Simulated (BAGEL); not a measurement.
**AlH3Br− (SMILES [AlH3-][Br]) at HF/3-21G (density fitting with qzvpp-jkfit)**

What is the vertical singlet–triplet gap of AlH3Br− at HF/3-21G (density fitting with qzvpp-jkfit)? 

The results are computed with BAGEL 1.2.2.

7 further runs of the same task are left out: 2 for a known fault of the program, 4 that didn't finish, 1 set aside as unsound or not needed.

### 1 The structure to begin with

AlH3Br−: 5 atoms, total charge -1, spin state singlet. SMILES: `[AlH3-][Br]`. The shape comes from GFN2-xTB, which is rough for such elements, and wasn't checked as a minimum.

Bond lengths: Al1–Br2 2.304 Å, Al1–H3 1.604 Å, Al1–H4 1.604 Å, Al1–H5 1.604 Å. Angles: Br2–Al1–H3 106.9°, Br2–Al1–H4 106.9°, Br2–Al1–H5 106.9°, H3–Al1–H4 112.0°, H3–Al1–H5 111.9°, H4–Al1–H5 111.9°.

### 2 A single-point energy at HF/3-21G (density fitting with qzvpp-jkfit)

The input, input.json:

```json
{ "bagel" : [

{
  "title" : "molecule",
  "basis" : "3-21g",
  "df_basis" : "qzvpp-jkfit",
  "angstrom" : "true",
  "geometry" : [
    { "atom" : "Al", "xyz" : [    0.111890,   -0.001540,   -0.142390 ] },
    { "atom" : "Br", "xyz" : [   -1.314590,    0.020460,    1.667290 ] },
    { "atom" : "H", "xyz" : [    0.134100,    1.487580,   -0.738230 ] },
    { "atom" : "H", "xyz" : [   -0.483530,   -1.058610,   -1.191520 ] },
    { "atom" : "H", "xyz" : [    1.552130,   -0.447890,    0.404850 ] }
  ]
},
{ "title" : "hf", "charge" : -1 },
{ "title" : "print", "file" : "orbitals.molden", "orbitals" : "true" }

]}
```

Command:

```
BAGEL_NUM_THREADS=1 BAGEL input.json > input.out
```

What it wrote:

```text
* using 1 threads per process

  ===============================================================
  ===============================================================

  *** Geometry ***

  { "atom" : "Al", "xyz" : [      0.211441,     -0.002910,     -0.269078 ] },
  { "atom" : "Br", "xyz" : [     -2.484215,      0.038664,      3.150721 ] },
  { "atom" : "H", "xyz" : [      0.253412,      2.811119,     -1.395053 ] },
  { "atom" : "H", "xyz" : [     -0.913739,     -2.000483,     -2.251646 ] },
  { "atom" : "H", "xyz" : [      2.933101,     -0.846389,      0.765056 ] },

  Number of auxiliary basis functions:      448

  Since a DF basis is specified, we compute 2- and 3-index integrals:
    o Being stored without compression. Storage requirement is 0.006 GB

  Number of basis functions:       41
  Number of electrons      :       51

    * METHOD: MOLECULE                             0.14

  *** RHF ***

  === Nuclear Repulsion ===
   135.4911885057

      * DIIS with orbital gradients will be used.

  === RHF iteration (3-21g) ===
      0      -2802.42357583          0.00736197           0.03
      1      -2802.44626420          0.00171155           0.03
      2      -2802.44752973          0.00041035           0.03
      3      -2802.44761800          0.00003317           0.03
      4      -2802.44761880          0.00000449           0.03
      5      -2802.44761882          0.00000094           0.03
      6      -2802.44761882          0.00000021           0.03
      7      -2802.44761882          0.00000003           0.03
      8      -2802.44761882          0.00000000           0.03
    * SCF iteration converged.

    * Permanent dipole moment:
           (    0.907696,    -0.014771,    -1.149534) a.u.

    * METHOD: HF                                   0.38

    * METHOD: PRINT                                0.00

  ===============================================================
```

Wall time 0.64 s (1 thread of Arm Neoverse V1, shared host); peak memory 0.083 GiB.

### 3 The triplet, same level

Edit input.json of step 2 so:

```diff
@@ -15,3 +15,3 @@
 },
-{ "title" : "hf", "charge" : -1 },
+{ "title" : "uhf", "charge" : -1, "nopen" : 2 },
 { "title" : "print", "file" : "orbitals.molden", "orbitals" : "true" }
```

Command:

```
BAGEL_NUM_THREADS=1 BAGEL input.json > input.out
```

What it wrote:

```text
* using 1 threads per process

  ===============================================================
  ===============================================================

  *** Geometry ***

  { "atom" : "Al", "xyz" : [      0.211441,     -0.002910,     -0.269078 ] },
  { "atom" : "Br", "xyz" : [     -2.484215,      0.038664,      3.150721 ] },
  { "atom" : "H", "xyz" : [      0.253412,      2.811119,     -1.395053 ] },
  { "atom" : "H", "xyz" : [     -0.913739,     -2.000483,     -2.251646 ] },
  { "atom" : "H", "xyz" : [      2.933101,     -0.846389,      0.765056 ] },

  Number of auxiliary basis functions:      448

  Since a DF basis is specified, we compute 2- and 3-index integrals:
    o Being stored without compression. Storage requirement is 0.006 GB

  Number of basis functions:       41
  Number of electrons      :       51

    * METHOD: MOLECULE                             0.13

  *** Open-shell HF ***

  === Nuclear Repulsion ===
   135.4911885057

      * DIIS with orbital gradients will be used.

  === UHF iteration (3-21g) ===
      0      -2802.13871245          0.01605056           0.06
      1      -2802.17501303          0.00561875           0.06
      2      -2802.18084727          0.00247165           0.06
      3      -2802.18263983          0.00179131           0.06
      4      -2802.18437638          0.00125957           0.06
      5      -2802.18594890          0.00067088           0.06
      6      -2802.18653224          0.00024553           0.06
      7      -2802.18659410          0.00017286           0.06
      8      -2802.18662390          0.00014069           0.06
      9      -2802.18664556          0.00011974           0.06
     10      -2802.18666031          0.00010137           0.06
     11      -2802.18668714          0.00005949           0.06
     12      -2802.18669764          0.00003298           0.06
     13      -2802.18670030          0.00001314           0.06
     14      -2802.18670067          0.00000529           0.06
     15      -2802.18670073          0.00000369           0.06
     16      -2802.18670078          0.00000288           0.06
     17      -2802.18670082          0.00000161           0.06
     18      -2802.18670083          0.00000086           0.06
     19      -2802.18670083          0.00000046           0.06
     20      -2802.18670083          0.00000040           0.06
     21      -2802.18670083          0.00000028           0.06
     22      -2802.18670083          0.00000013           0.06
     23      -2802.18670083          0.00000008           0.06
     24      -2802.18670083          0.00000006           0.06
     25      -2802.18670083          0.00000003           0.06
     26      -2802.18670083          0.00000002           0.06
     27      -2802.18670083          0.00000001           0.06
    * SCF iteration converged.

    * S^2 (UHF) is 2.0117

    * Permanent dipole moment:
           (    0.589451,     0.307827,    -2.527105) a.u.

    * METHOD: UHF                                  1.73

    * METHOD: PRINT                                0.00

  ===============================================================
```

Run time: 2 s. Hardware: 1 thread of Arm Neoverse V1, shared host; peak memory 0.083 GiB.

### 4 What came out

At HF/3-21G (density fitting with qzvpp-jkfit):

| quantity | value |
| --- | --- |
| singlet: total energy | -2802.44762 Eh |
| singlet: HOMO energy | -5.04 eV |
| singlet: LUMO energy | 8.28 eV |
| singlet: HOMO–LUMO gap (to an unbound level, set by the basis) | 13.32 eV |
| triplet: total energy | -2802.18670 Eh |
| triplet: ⟨S²⟩ | 2.012 |
| vertical energy of the triplet above the singlet | 7.100 eV |

In words: At this shape the triplet lies 7.10 eV (685 kJ/mol) above the singlet. For an anion a state so high probably lies above electron detachment.
